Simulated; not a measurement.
This script for a rigid scan of one bond length of H5NSSi2, SMILES N[SiH]1[SiH2]S1 with the program's Python interface holds a mistake.

Script `h5nssi2_scan.py`:
```python
'''Stretching a bond of H5NSSi2, the rest held rigid.'''

import dft as az
import numpy as np

config = {
    'basis': 'cc-pVDZ',
    'xc': 'PBE0',
    'kgrid': (2, 2, 2),
}

system = (
    az.Crystal.molecule()
    .atom('N', (-0.1899, 1.6715, -0.6061))
    .atom('Si', (0.5283, 0.207, -0.5166))
    .atom('Si', (0.3443, -1.152, 1.2402))
    .atom('S', (-1.1064, -1.0269, -0.2186))
    .atom('H', (-1.1924, 1.5754, -0.3019))
    .atom('H', (-0.3517, 1.969, -1.6033))
    .atom('H', (1.146, -0.1816, -1.8113))
    .atom('H', (1.0414, -2.4853, 1.2051))
    .atom('H', (-0.1312, -0.6235, 2.5954))
)

symbols = [site.symbol for site in system.cartesian_sites]
start = np.array([site.position_ang for site in system.cartesian_sites])
axis = (start[4] - start[0]) / np.linalg.norm(start[4] - start[0])
moving = [4]
lengths, energies = [0.89, 0.97, 1.05, 1.16, 1.32, 1.58, 1.89, 2.31], []
for length in lengths:
    xyz = start.copy()
    xyz[moving] += (length - np.linalg.norm(start[4] - start[0])) * axis
    point = az.Crystal.molecule()
    for symbol, place in zip(symbols, xyz):
        point = point.atom(symbol, place.tolist())
    calculation = (
        point.calculation()
        .basis(gaussian=config['basis'])  # the orbital basis, by name
        .functional(config['xc'])
        .kpoints(*config['kgrid'])  # sampling of the Brillouin zone
    )
    rep = calculation.run(threads=1).report
    energies.append(rep['free_energy_ev'])
    print(f'r = {length:6.3f} A  E = {energies[-1]:.5f} eV  <S^2> = {abs(rep["mean_field"]["state"]["spin_squared"]):.3f}')

print('energy above the lowest point (eV):', [round(e - min(energies), 3) for e in energies])
```

```console
$ python h5nssi2_scan.py
Traceback (most recent call last):
  File "h5nssi2_scan.py", line 42, in <module>
    rep = calculation.run(threads=1).report
          ~~~~~~~~~~~~~~~^^^^^^^^^^^
  ...
dft.RefusalError: invalid value for `basis.gaussian`: such a run doesn't read kpoints; remove what it names
$ echo $?
1
```
(Library frames cut from the traceback.)

Find the fault and give the corrected script.

The fault: a molecule in a Gaussian basis takes no k-points. The correction:

```diff
--- before
+++ after
@@ -8,3 +8,2 @@
     'xc': 'PBE0',
-    'kgrid': (2, 2, 2),
 }
@@ -39,3 +38,2 @@
         .functional(config['xc'])
-        .kpoints(*config['kgrid'])  # sampling of the Brillouin zone
     )
```

The mended script runs so:

Output of `python h5nssi2_scan.py`:
```text
r =  0.890 A  E = -28149.70999 eV  <S^2> = 0.000
r =  0.970 A  E = -28150.15041 eV  <S^2> = 0.000
r =  1.050 A  E = -28150.19607 eV  <S^2> = 0.000
r =  1.160 A  E = -28149.89232 eV  <S^2> = 0.000
r =  1.320 A  E = -28149.10503 eV  <S^2> = 0.000
r =  1.580 A  E = -28147.66324 eV  <S^2> = 0.000
r =  1.890 A  E = -28146.20789 eV  <S^2> = 0.000
r =  2.310 A  E = -28144.87095 eV  <S^2> = 0.000
energy above the lowest point (eV): [0.486, 0.046, 0.0, 0.304, 1.091, 2.533, 3.988, 5.325]
```

Total energies depend on the basis set; only differences at equal settings carry meaning. The rest of the molecule is held rigid at a force-field or estimated start geometry, and the basis set is modest; single-reference methods fail as a bond breaks. The orbitals are restricted, so S² is zero by construction. Toward dissociation an unrestricted state can lie under the restricted one, by tenths of an eV for polar bonds under a functional and by 1 to 2 eV or more for others. The whole script took 27 s on 1 thread of Arm Neoverse V2 (shared host), peak memory 0.26 GiB.
